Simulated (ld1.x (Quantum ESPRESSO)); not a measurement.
# A TM potential for rhenium, from input to tests

Aim: build the potential from the settings below, then test how well it stands in for the atom: other configurations, scattering, ghost states and the plane-wave cutoff that it needs.

Program: ld1.x (Quantum ESPRESSO) 7.5. Reference atom: PBE, scalar-relativistic, spherical and spin-unpolarised. All values are calculated.

## 1. Settings

Typed settings, in words:

```json
{
  "element": "rhenium (Re, Z = 75)",
  "type": "norm-conserving Troullier–Martins (Kleinman–Bylander form)",
  "frozen core": "[Xe] 4f14",
  "valence charge": "7",
  "reference configuration": "5d5 6s2 6p0",
  "partial waves": "6s (bound): rc 2.30 bohr; 6p (bound, empty): rc 3.15 bohr; 5d (bound): rc 1.40 bohr",
  "local potential": "the d channel",
  "core correction": "Bessel-smoothed model core inside 1.30 bohr"
}
```

The outer shells as boxes (Hund's rule for the drawing; the calculation is spin-unpolarised):

```
[Xe] core
4f [↑↓][↑↓][↑↓][↑↓][↑↓][↑↓][↑↓]
5d [↑ ][↑ ][↑ ][↑ ][↑ ]
6s [↑↓]
6p [  ][  ][  ]
```

The nodes and maxima of the atom's own shells, from an earlier all-electron run, set the scale for the radii.

All-electron outer shells of the reference configuration (PBE, scalar-relativistic, ld1.x):

```json
{"shell": "5p", "level (eV)": "-47.01", "outermost node (bohr)": "0.56", "outermost maximum (bohr)": "1.06"}
{"shell": "4f", "level (eV)": "-42.31", "outermost node (bohr)": "–", "outermost maximum (bohr)": "0.41"}
{"shell": "6s", "level (eV)": "-5.94", "outermost node (bohr)": "1.24", "outermost maximum (bohr)": "2.57"}
{"shell": "5d", "level (eV)": "-5.37", "outermost node (bohr)": "0.62", "outermost maximum (bohr)": "1.41"}
{"shell": "6p", "level (eV)": "-1.32", "outermost node (bohr)": "1.48", "outermost maximum (bohr)": "3.65"}
```

## 2. The generation run

File Re.in:

```
 &input
   title='Re', zed=75., rel=1, dft='PBE', iswitch=3,
   config='[Xe] 4f14 5d5 6s2 6p0',
   nld=3, rlderiv=3.40, eminld=-2.0, emaxld=5.0, deld=0.02
 /
 &inputp
   pseudotype=2, tm=.true., lloc=2,
   nlcc=.true., new_core_ps=.true., rcore=1.30,
   file_pseudopw='Re.UPF', file_wfcaegen='ae.wfc', file_wfcncgen='nc.wfc', file_beta='beta', file_chi='chi'
 /
3
6S  1  0   2.00   0.00  2.30  2.30  0.0
6P  2  1   0.00   0.00  3.15  3.15  0.0
5D  3  2   5.00   0.00  1.40  1.40  0.0
 &test
   configts(1)='5d5 6s2 6p0'
 /
```

Run with:

```sh
ld1.x < Re.in > Re.out
```

What the program wrote to Re.out (without the banner and most projector matrices):

```text
     Program LD1 v.7.5
     --------------------------- All-electron run ----------------------------

     Re
     scalar relativistic calculation

     atomic number is 75.00
     dft =PBE   lsd =0 sic =0 latt =0  beta=0.20 tr2=1.0E-14
     Exchange-correlation= PBE
                           (   1   4   3   4   0   0   0)
     mesh =1275 r(mesh) = 100.23444 a.u. xmin = -7.00 dx = 0.01250
     1 Ry =  13.60569312 eV, c = 137.03599908

     n l     nl                  e(Ry)          e(Ha)          e(eV)
     1 0     1S 1( 2.00)     -5267.4769     -2633.7385    -71667.6744
     2 0     2S 1( 2.00)      -913.2682      -456.6341    -12425.6473
     2 1     2P 1( 6.00)      -796.8984      -398.4492    -10842.3545
     3 0     3S 1( 2.00)      -211.4388      -105.7194     -2876.7719
     3 1     3P 1( 6.00)      -177.1313       -88.5657     -2409.9947
     4 0     4S 1( 2.00)       -44.1250       -22.0625      -600.3514
     4 1     4P 1( 6.00)       -32.8744       -16.4372      -447.2790
     3 2     3D 1(10.00)      -138.2712       -69.1356     -1881.2760
     5 0     5S 1( 2.00)        -6.2658        -3.1329       -85.2509
     5 1     5P 1( 6.00)        -3.4552        -1.7276       -47.0102
     4 2     4D 1(10.00)       -18.7666        -9.3833      -255.3319
     4 3     4F 1(14.00)        -3.1096        -1.5548       -42.3086
     5 2     5D 1( 5.00)        -0.3944        -0.1972        -5.3666
     6 0     6S 1( 2.00)        -0.4368        -0.2184        -5.9431
     6 1     6P 1( 0.00)        -0.0969        -0.0485        -1.3188

     final scf error:  7.4E-15 reached in  28 iterations

     Etot =  -33384.463864 Ry,  -16692.231932 Ha, -454218.770407 eV

     Ekin =   36900.500848 Ry,   18450.250424 Ha,  502056.890627 eV
     Encl =  -82648.425118 Ry,  -41324.212559 Ha,-1124489.109253 eV
     Eh   =   13024.213036 Ry,    6512.106518 Ha,  177203.445741 eV
     Exc  =    -660.752631 Ry,    -330.376315 Ha,   -8989.997522 eV

     normalization and overlap integrals

     s(1S/1S) =  1.000000  <r> =   0.0180  <r2> =    0.0004  r(max) =   0.0112
     s(2S/2S) =  1.000000  <r> =   0.0762  <r2> =    0.0069  r(max) =   0.0644
     s(2P/2P) =  1.000000  <r> =   0.0683  <r2> =    0.0057  r(max) =   0.0527
     s(3S/3S) =  1.000000  <r> =   0.1974  <r2> =    0.0446  r(max) =   0.1818
     s(3P/3P) =  1.000000  <r> =   0.1979  <r2> =    0.0454  r(max) =   0.1795
     s(4S/4S) =  1.000000  <r> =   0.4405  <r2> =    0.2190  r(max) =   0.4148
     s(4P/4P) =  1.000000  <r> =   0.4686  <r2> =    0.2497  r(max) =   0.4306
     s(3D/3D) =  1.000000  <r> =   0.1792  <r2> =    0.0376  r(max) =   0.1470
     s(5S/5S) =  1.000000  <r> =   1.0356  <r2> =    1.2047  r(max) =   0.9347
     s(5P/5P) =  1.000000  <r> =   1.2080  <r2> =    1.6546  r(max) =   1.0592
     s(4D/4D) =  1.000000  <r> =   0.5000  <r2> =    0.2895  r(max) =   0.4415
     s(4F/4F) =  1.000000  <r> =   0.5805  <r2> =    0.4193  r(max) =   0.4148
     s(5D/5D) =  1.000000  <r> =   1.9322  <r2> =    4.5493  r(max) =   1.4120
     s(6S/6S) =  1.000000  <r> =   3.0715  <r2> =   10.8016  r(max) =   2.5728
     s(6P/6P) =  1.000000  <r> =   4.7579  <r2> =   26.7682  r(max) =   3.6510

     ------------------------ End of All-electron run ------------------------

     --------------------- Generating NC pseudopotential ---------------------

      Generating local pot.: lloc=2, matching radius rcloc =   1.4000

      Computing core charge for nlcc:

       r > 1.31 : true rho core
      Core charge pseudized with two Bessel functions
      Integrated core pseudo-charge :  17.80

      Wfc   6S  rcut= 2.299  Using Troullier-Martins method

      Wfc   6P  rcut= 3.182  Using Troullier-Martins method

     ------------------- End of pseudopotential generation -------------------

     [... the all-electron block is printed once more ...]


     Computing logarithmic derivative in   3.40853
     Computing logarithmic derivative in   3.40853
     Computing the partial wave expansion
     R is outside the sphere for l=    0 j= 0.00
     R is outside the sphere for l=    1 j= 0.00
       no projector for channel:   2

     ---------------------- Testing the pseudopotential ----------------------

     Re
     scalar relativistic calculation

     atomic number is 75.00   valence charge is  7.00
     dft =PBE   lsd =0 sic =0 latt =0  beta=0.20 tr2=1.0E-14
     mesh =1275 r(mesh) = 100.23444 xmin = -7.00 dx = 0.01250

     n l     nl             e AE (Ry)        e PS (Ry)    De AE-PS (Ry)
     3 2     5D   1( 5.00)       -0.39444       -0.39442       -0.00002
     1 0     6S   1( 2.00)       -0.43681       -0.43681        0.00000
     2 1     6P   1( 0.00)       -0.09693       -0.09693        0.00000

     eps = 7.3E-15  iter =  6

     Etot =  -33384.463864 Ry,  -16692.231932 Ha, -454218.770407 eV
     Etotps =   -56.449691 Ry,     -28.224845 Ha,    -768.037171 eV

     Ekin =      18.140607 Ry,       9.070304 Ha,     246.815535 eV
     Encl =     -53.959638 Ry,     -26.979819 Ha,    -734.158279 eV
     Ehrt =      19.824679 Ry,       9.912340 Ha,     269.728503 eV
     Ecxc =     -41.433444 Ry,     -20.716722 Ha,    -563.730723 eV
     (Ecc =     -34.512826 Ry,     -17.256413 Ha,    -469.570917 eV)
     Epseu=       0.978105 Ry,       0.489052 Ha,      13.307793 eV

     ---------------------- End of pseudopotential test ----------------------
```

Run time: 1.9 s. Hardware: 1 thread of Neoverse-V2, shared host. This counts the later configuration tests of the new file too.

Partial waves on a coarse radial grid (AE all-electron, PS pseudo):

```csv
r (bohr),6s AE,6s PS,6p AE,6p PS
0.158,-0.1280,0.0160,-0.0757,0.0014
0.315,0.1793,0.0331,0.1017,0.0056
0.473,0.0573,0.0527,0.0664,0.0128
0.630,-0.1934,0.0760,-0.0734,0.0230
0.788,-0.3034,0.1049,-0.1707,0.0366
0.945,-0.2647,0.1406,-0.1972,0.0536
1.102,-0.1395,0.1850,-0.1695,0.0745
1.260,0.0193,0.2394,-0.1091,0.0996
1.418,0.1764,0.3035,-0.0334,0.1289
1.575,0.3137,0.3745,0.0453,0.1620
1.732,0.4256,0.4480,0.1212,0.1986
1.890,0.5118,0.5171,0.1910,0.2380
2.047,0.5733,0.5739,0.2525,0.2783
2.205,0.6142,0.6142,0.3060,0.3185
2.362,0.6374,0.6374,0.3511,0.3562
2.520,0.6464,0.6464,0.3888,0.3905
2.678,0.6440,0.6440,0.4194,0.4198
2.835,0.6328,0.6328,0.4434,0.4435
2.992,0.6149,0.6149,0.4618,0.4618
3.150,0.5919,0.5919,0.4752,0.4752
3.308,0.5654,0.5654,0.4842,0.4842
3.465,0.5367,0.5367,0.4892,0.4892
3.622,0.5067,0.5067,0.4910,0.4910
3.780,0.4761,0.4761,0.4901,0.4901
3.938,0.4454,0.4454,0.4867,0.4867
4.095,0.4155,0.4155,0.4814,0.4814
```

[end of part 1 of 2]
